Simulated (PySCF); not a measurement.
# FeH4: basis, grid and Hamiltonian

Which parts of the numerical set-up matter for FeH4? Each run edits the base script.

Program: PySCF 2.14.0. Level of theory: each script names its method and basis. These are calculated values, not measurements.

4 further runs of the same task are left out: 4 that didn't finish.

## 1. Where the work starts

FeH4: 5 atoms, charge 0, spin multiplicity 1.

Bond lengths: Fe1–H2 1.572 Å, Fe1–H3 1.572 Å, Fe1–H4 1.541 Å, Fe1–H5 1.541 Å. Angles: H2–Fe1–H3 176.8°, H2–Fe1–H4 108.9°, H2–Fe1–H5 74.3°, H3–Fe1–H4 74.3°, H3–Fe1–H5 108.9°, H4–Fe1–H5 34.7°.

Coordinates:

```mol
FeH4
  3D, bonds by distance, orders not assigned

  5  4  0  0  0  0  0  0  0  0999 V2000
    0.0339    0.0339    0.0000 Fe  0  0
    1.1759   -1.0459    0.0000 H   0  0
   -1.0459    1.1759    0.0000 H   0  0
   -1.3310   -0.6816    0.0000 H   0  0
   -0.6816   -1.3310    0.0000 H   0  0
  1  2  8  0
  1  3  8  0
  1  4  8  0
  1  5  8  0
M  END
```

## 2. The run that the others are compared with

The input, input.py:

```python
from pyscf import gto, scf, mp

mol = gto.M(
    atom='Fe 0.0339 0.0339 0; H 1.1759 -1.0459 0; H -1.0459 1.1759 0; H -1.331 -0.6816 0; H -0.6816 -1.331 0',
    basis='cc-pvdz',
    charge=0,
    spin=0,
    symmetry=True,
    verbose=3,
)
mf = scf.RHF(mol)
mf.level_shift = 0.3
mf = mf.newton()
mf.kernel()
mp.MP2(mf, frozen=5).kernel()
mf.dip_moment()
print('orbital energies (hartree):', mf.mo_energy[..., max(0, mol.nelec[1]-3):mol.nelec[0]+3].round(4))
```

Started as:

```sh
$ OMP_NUM_THREADS=1 python input.py
```

Its log is not repeated here.

Base result: E(SCF) = -1264.495366 Eh, E(MP2) − E(SCF) = -0.49605 Eh, μ = 0.61 D (of the SCF density).

## 3. Density fitting weigend

Variant 1 changes density fitting: none → weigend.

input.py: that of step 2 with these lines changed.

```diff
@@ -11,2 +11,3 @@
 mf = scf.RHF(mol)
+mf = mf.density_fit(auxbasis='weigend')
 mf.level_shift = 0.3
```

Started as:

```sh
$ OMP_NUM_THREADS=1 python input.py
```

Standard output:

```text
converged SCF energy = -1258.84820804395
E(DFRMP2) = -1259.3562924951  E_corr = -0.508084451148502
E(SCS-DFRMP2) = -1259.31693410245  E_corr = -0.468726058505411
Dipole moment(X, Y, Z, Debye): -0.45504, -0.45504,  0.00000
orbital energies (hartree): [-0.5378 -0.4059 -0.3939  0.0477  0.0573  0.0826]
```

Wall time 2.9 s (1 thread of Arm Neoverse N1, shared host).

Result: E(SCF) = -1258.848208 Eh, E(MP2) − E(SCF) = -0.50808 Eh, μ = 0.64 D (of the SCF density).

The weigend set is made for the Coulomb term alone, and here it fits exchange too. Fitting should move the energy by under a millihartree an atom: this set doesn't cover the cores, and the row isn't comparable.

## 4. Spin-free X2C on

Variant 2 changes spin-free X2C: off → on.

input.py: that of step 2 with these lines changed.

```diff
@@ -11,2 +11,3 @@
 mf = scf.RHF(mol)
+mf = mf.sfx2c1e()
 mf.level_shift = 0.3
```

Started as:

```sh
$ OMP_NUM_THREADS=1 python input.py
```

Standard output:

```text
converged SCF energy = -1271.84670167495
E(RMP2) = -1272.34068784589  E_corr = -0.493986170937681
E(SCS-RMP2) = -1272.31507316495  E_corr = -0.468371489995476
Dipole moment(X, Y, Z, Debye): -0.45177, -0.45177, -0.00000
orbital energies (hartree): [-0.5589 -0.4114 -0.3926  0.0484  0.0559  0.0829]
```

Run time: 3.9 s. Hardware: 1 thread of Arm Neoverse N1, shared host.

This run: E(SCF) = -1271.846702 Eh, E(MP2) − E(SCF) = -0.49399 Eh, μ = 0.64 D (of the SCF density).

## 5. Cartesian functions on

Variant 3 changes Cartesian functions: off → on.

input.py: that of step 2 with these lines changed.

```diff
@@ -8,2 +8,3 @@
     symmetry=True,
+    cart=True,
     verbose=3,
```

Started as:

```sh
$ OMP_NUM_THREADS=1 python input.py
```

Standard output:

```text
converged SCF energy = -1264.49561456746
E(RMP2) = -1265.03061997155  E_corr = -0.535005404088002
E(SCS-RMP2) = -1265.00093742151  E_corr = -0.505322854046879
Dipole moment(X, Y, Z, Debye): -0.42633, -0.42633,  0.00000
orbital energies (hartree): [-0.563  -0.4114 -0.3912  0.0485  0.0537  0.0743]
```

It took 4.1 s on 1 thread of Arm Neoverse N1, shared host.

Outcome: E(SCF) = -1264.495615 Eh (-0.0068 eV from the base), E(MP2) − E(SCF) = -0.53501 Eh, μ = 0.60 D (of the SCF density).

## 6. Def2-svpd

Variant 4 changes basis set: cc-pvdz → def2-svpd.

input.py: that of step 2 with these lines changed.

```diff
@@ -4,3 +4,3 @@
     atom='Fe 0.0339 0.0339 0; H 1.1759 -1.0459 0; H -1.0459 1.1759 0; H -1.331 -0.6816 0; H -0.6816 -1.331 0',
-    basis='cc-pvdz',
+    basis='def2-svpd',
     charge=0,
```

Started as:

```sh
$ OMP_NUM_THREADS=1 python input.py
```

Standard output:

```text
converged SCF energy = -1264.30603659156
E(RMP2) = -1264.69352157956  E_corr = -0.38748498800484
E(SCS-RMP2) = -1264.68023703373  E_corr = -0.37420044216933
Dipole moment(X, Y, Z, Debye): -0.37050, -0.37050,  0.00000
orbital energies (hartree): [-0.5679 -0.412  -0.391   0.0477  0.053   0.0893]
```

Run time: 3.1 s. Hardware: 1 thread of Arm Neoverse N1, shared host.

Outcome: E(SCF) = -1264.306037 Eh (+5.1519 eV from the base), E(MP2) − E(SCF) = -0.38748 Eh, μ = 0.52 D (of the SCF density).

## 7. Comparison

```tsv
run	E(SCF) (hartree)	from base (eV)	gap (eV)	SCF dipole (D)	functions	after the SCF
base	-1264.495366	0	11.97	0.61	63	MP2 correlation -13.498 eV, core frozen
density fitting weigend	-1258.848208	+153.6670	12.02	0.64	63	MP2 correlation -13.826 eV, core frozen
spin-free X2C on	-1271.846702	-200.0400	12.00	0.64	63	MP2 correlation -13.442 eV, core frozen
Cartesian functions on	-1264.495615	-0.0068	11.96	0.60	n/a	MP2 correlation -14.558 eV, core frozen
def2-svpd	-1264.306037	+5.1519	11.94	0.52	66	MP2 correlation -10.544 eV, core frozen
```

Wall time on 1 thread of Arm Neoverse N1, shared host, start-up included: base 3.7 s; density fitting weigend 2.9 s; spin-free X2C on 3.9 s; Cartesian functions on 4.1 s; def2-svpd 3.1 s.

In words: Of the runs whose energies can be compared, “spin-free X2C on” moves the SCF energy most (-200.040 eV). Scalar relativity lowers the total energy by 200.04 eV, nearly all of it in the inner shells; a basis contracted without relativity catches only part of it. def2-svpd (66 functions) gives an energy 5.15 eV higher than cc-pvdz (63); size alone doesn't order basis sets of different families.
